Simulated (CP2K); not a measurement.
# C2H9BSi (SMILES B[SiH](C)C): GFN0-xTB

Aim: the energy difference between two shapes of C2H9BSi at GFN0-xTB, from 2 runs. 

The results are computed with CP2K 2026.2.

1 further run of the same task is left out (it didn't finish).

## (1) The system as given

C2H9BSi: 13 atoms, total charge 0, spin state singlet. SMILES: `B[SiH](C)C`. Geometry: relaxed at GFN2-xTB.

Bond lengths: B1–Si2 1.962 Å, Si2–C3 1.912 Å, Si2–C4 1.917 Å, B1–H5 1.170 Å, B1–H6 1.170 Å, Si2–H7 1.485 Å, C3–H8 1.087 Å, C3–H9 1.086 Å, C3–H10 1.086 Å, C4–H11 1.086 Å, C4–H12 1.087 Å, C4–H13 1.085 Å. Some angles: B1–Si2–C3 114.4°, B1–Si2–C4 111.1°, C3–Si2–C4 106.0°, B1–Si2–H7 113.8°, C3–Si2–H7 105.3°, C4–Si2–H7 105.5°, Si2–B1–H5 121.0°, Si2–B1–H6 122.6°, Si2–C3–H8 111.4°, Si2–C3–H9 111.9°.

## (2) Energy and gradient at GFN0-xTB

File qs.inp:

```
&GLOBAL
 PROJECT qs
 RUN_TYPE ENERGY_FORCE
 PRINT_LEVEL MEDIUM
&END GLOBAL
&FORCE_EVAL
 METHOD QUICKSTEP
 &DFT
  &QS
   METHOD XTB
   EPS_DEFAULT 1.0E-10
   &XTB
    GFN_TYPE 0
    CHECK_ATOMIC_CHARGES F
   &END XTB
  &END QS
  &POISSON
   PERIODIC NONE
   POISSON_SOLVER ANALYTIC
  &END POISSON
  &SCF
   SCF_GUESS ATOMIC
   EPS_SCF 1.0E-06
   MAX_SCF 150
   ADDED_MOS 4
   &DIAGONALIZATION
    ALGORITHM STANDARD
   &END DIAGONALIZATION
   &MIXING
    METHOD DIRECT_P_MIXING
    ALPHA 0.4
   &END MIXING
  &END SCF
  &PRINT
   &MOMENTS
    PERIODIC F
    REFERENCE COM
    MAX_MOMENT 1
   &END MOMENTS
   &MO ON
    ENERGIES T
    OCCUPATION_NUMBERS T
    NDIGITS 6
    &EACH
     QS_SCF 0
    &END EACH
    ADD_LAST NUMERIC
   &END MO
   &HIRSHFELD OFF
   &END HIRSHFELD
  &END PRINT
 &END DFT
 &SUBSYS
  &CELL
   ABC 13.6 14.6 14
   PERIODIC NONE
  &END CELL
  &COORD
   B      5.561535     8.720215     6.007285
   Si     7.006245     7.498335     6.527525
   C      7.801295     7.891325     8.221955
   C      6.373345     5.692715     6.646015
   H      5.015455     8.605605     4.978735
   H      5.192135     9.590365     6.696785
   H      8.135455     7.461775     5.563705
   H      7.065015     7.861885     9.021265
   H      8.584545     7.183285     8.475795
   H      8.244925     8.883035     8.227885
   H      5.958615     5.360915     5.698765
   H      5.593565     5.594145     7.396705
   H      7.173345     5.009635     6.912865
  &END COORD
 &END SUBSYS
 &PRINT
  &FORCES ON
  &END FORCES
 &END PRINT
&END FORCE_EVAL
```

On the command line:

```sh
$ OMP_NUM_THREADS=1 cp2k.psmp qs.inp > qs.out
```

What it wrote:

```text
CP2K| version string:                                       CP2K version 2026.2
[...]
 GLOBAL| Method name                                                        CP2K
[...]
 GLOBAL| Run type                                                   ENERGY_FORCE
[...]
                             - Atoms:                                         13
[...]
                             - Spherical basis functions:                     39
[...]
 Number of electrons:                                                         24
[...]
 TB_DIPOLE| Moment [Debye]         -1.52524376       1.50903192      -0.68817036
 TB_DIPOLE| Derivative [a.u.]       0.00000000       0.00000000       0.00000000
[...]
 ENERGY| Total FORCE_EVAL ( QS ) energy [hartree]            -12.310428248034491
 FORCES| Atomic forces [hartree/bohr]
 FORCES|   Atom     x               y               z               |f|
 FORCES|      1  6.48833487E-03 -5.34612986E-03  2.65907102E-03   8.81761037E-03
 FORCES|      2  4.79335876E-03 -4.99019007E-03  9.67073868E-04   6.98666709E-03
 FORCES|      3 -3.94541055E-03 -1.89436046E-04 -7.68360963E-03   8.63944485E-03
 FORCES|      4  2.02235376E-03  1.01993186E-02 -1.63656271E-03   1.05258896E-02
 FORCES|      5 -1.23116146E-03 -2.32396259E-03 -5.38657717E-03   5.99431182E-03
 FORCES|      6 -1.42996105E-04  2.99326762E-03  5.02398748E-03   5.84983326E-03
 FORCES|      7 -9.43950163E-03 -6.26690597E-04  8.85804194E-03   1.29600092E-02
 FORCES|      8 -4.22591606E-03 -8.69608438E-04  7.02342277E-04   4.37125497E-03
 FORCES|      9  2.51235980E-03 -4.23315395E-03 -1.55864543E-03   5.16342132E-03
 FORCES|     10  1.08534707E-03  3.73885488E-03 -1.97297596E-03   4.36459027E-03
 FORCES|     11 -9.07150002E-04  3.44172868E-04 -4.20076587E-03   4.31135825E-03
 FORCES|     12 -2.02828008E-03  2.19520056E-03  2.94856000E-03   4.19843205E-03
 FORCES|     13  5.01866161E-03 -8.91642942E-04  1.28006015E-03   5.25552523E-03
[...]
```

It took 0.44 s on 1 thread of Arm Neoverse N1, shared host; peak memory 0.14 GiB.

## (3) The distorted shape

File qs.inp:

```
&FORCE_EVAL
    METHOD QS
    &DFT
        &QS
            METHOD XTB
            EPS_DEFAULT 1.0E-10
            &XTB
                GFN_TYPE 0
                CHECK_ATOMIC_CHARGES F
            &END XTB
        &END QS
        &POISSON
            PERIODIC NONE
            POISSON_SOLVER ANALYTIC
        &END POISSON
        &SCF
            SCF_GUESS ATOMIC
            EPS_SCF 1.0E-06
            MAX_SCF 150
            ADDED_MOS 4
            &DIAGONALIZATION
                ALGORITHM STANDARD
            &END DIAGONALIZATION
            &MIXING
                METHOD DIRECT_P_MIXING
                ALPHA 0.4
            &END MIXING
        &END SCF
        &PRINT
            &MOMENTS
                PERIODIC F
                REFERENCE COM
                MAX_MOMENT 1
            &END MOMENTS
            &MO ON
                ENERGIES T
                OCCUPATION_NUMBERS T
                NDIGITS 6
                &EACH
                    QS_SCF 0
                &END EACH
                ADD_LAST NUMERIC
            &END MO
            &HIRSHFELD OFF
            &END HIRSHFELD
        &END PRINT
    &END DFT
    &SUBSYS
        &CELL
            ABC 13.5 14.6 14
            PERIODIC NONE
        &END CELL
        &COORD
            B      5.478054     8.740264     6.065758
            Si     6.944439     7.472242     6.559376
            C      7.687138     7.861748     8.161162
            C      6.283231     5.669222     6.782636
            H      4.975644     8.476672     4.986498
            H      5.163690     9.584646     6.697618
            H      8.065051     7.406706     5.511362
            H      7.023279     7.860562     9.013502
            H      8.524356     7.141006     8.487710
            H      8.141758     8.833342     8.277060
            H      5.947328     5.338872     5.683768
            H      5.609014     5.489858     7.431694
            H      7.113444     5.015354     6.922954
        &END COORD
    &END SUBSYS
    &PRINT
        &FORCES ON
        &END FORCES
    &END PRINT
&END FORCE_EVAL

&GLOBAL
    PROJECT qs
    RUN_TYPE ENERGY_FORCE
    PRINT_LEVEL MEDIUM
&END GLOBAL
```

On the command line:

```sh
$ OMP_NUM_THREADS=1 cp2k.psmp -i qs.inp > qs.out 2>&1
```

What it wrote:

```text
CP2K| version string:                                       CP2K version 2026.2
[...]
 GLOBAL| Method name                                                        CP2K
[...]
 GLOBAL| Run type                                                   ENERGY_FORCE
[...]
                             - Atoms:                                         13
[...]
                             - Spherical basis functions:                     39
[...]
 Number of electrons:                                                         24
[...]
 TB_DIPOLE| Moment [Debye]         -1.71014831       2.28077917       0.29146374
 TB_DIPOLE| Derivative [a.u.]       0.00000000       0.00000000       0.00000000
[...]
 ENERGY| Total FORCE_EVAL ( QS ) energy [hartree]            -12.275620013000061
 FORCES| Atomic forces [hartree/bohr]
 FORCES|   Atom     x               y               z               |f|
 FORCES|      1  2.13886722E-02 -4.70389428E-02 -3.05258806E-02   6.00163879E-02
 FORCES|      2 -9.72260198E-03 -7.90546176E-03 -2.57696939E-02   2.86548851E-02
 FORCES|      3  3.93862701E-02 -1.18361046E-02  3.78899260E-02   5.59197473E-02
 FORCES|      4  8.46421247E-02  2.87694569E-02 -1.46742693E-01   1.71829535E-01
 FORCES|      5  1.05367780E-03  6.50987377E-03  1.02205582E-02   1.21634084E-02
 FORCES|      6 -1.32656861E-02  3.05359902E-02  2.10745723E-02   3.94025725E-02
 FORCES|      7 -1.68137696E-02 -1.08608906E-03  1.68589506E-02   2.38349879E-02
 FORCES|      8 -1.54283366E-02 -6.75167849E-03  2.41776526E-03   1.70136510E-02
 FORCES|      9 -1.95497839E-02  1.20081547E-02 -1.40248567E-02   2.68902666E-02
 FORCES|     10  6.31748203E-03  1.22079717E-02 -1.03864537E-02   1.72285686E-02
 FORCES|     11  3.48216136E-03  1.37037626E-02  3.96770759E-02   4.21211219E-02
 FORCES|     12 -1.00064144E-01 -2.07055739E-02  9.08829055E-02   1.36752537E-01
 FORCES|     13  1.85739343E-02 -8.41135927E-03  8.42782480E-03   2.20628700E-02
[...]
```

Wall time 0.45 s (1 thread of Arm Neoverse N1, shared host); peak memory 0.14 GiB.

## (4) What came out

Level: GFN0-xTB.

| quantity | value |
| --- | --- |
| first shape: total energy | -12.31043 Eh |
| first shape: dipole moment (from atomic charges alone) | 2.25 D |
| first shape: HOMO energy | -10.54 eV |
| first shape: LUMO energy | -7.82 eV |
| first shape: HOMO–LUMO gap | 2.72 eV |
| first shape: dispersion energy | -8.23 kJ/mol |
| first shape: largest force on an atom | 0.666 eV/Å |
| distorted shape: total energy | -12.27562 Eh |
| distorted shape: dipole moment (from atomic charges alone) | 2.87 D |
| distorted shape: HOMO energy | -10.41 eV |
| distorted shape: LUMO energy | -7.79 eV |
| distorted shape: HOMO–LUMO gap | 2.62 eV |
| distorted shape: dispersion energy | -8.27 kJ/mol |
| distorted shape: largest force on an atom | 8.836 eV/Å |
| energy change with the atoms displaced | 0.947 eV |

In words: With the atoms displaced the energy rises by 0.95 eV (91.4 kJ/mol). The first shape isn't relaxed at this level, so the change isn't measured from a minimum. The largest force (first shape) is 0.67 eV/Å: the shape isn't a stationary point for this species at this level. The dipole (first shape) comes from point charges on the atoms alone, without atomic dipoles, so it is partial. The dipole (distorted shape) comes from point charges on the atoms alone, without atomic dipoles, so it is partial.
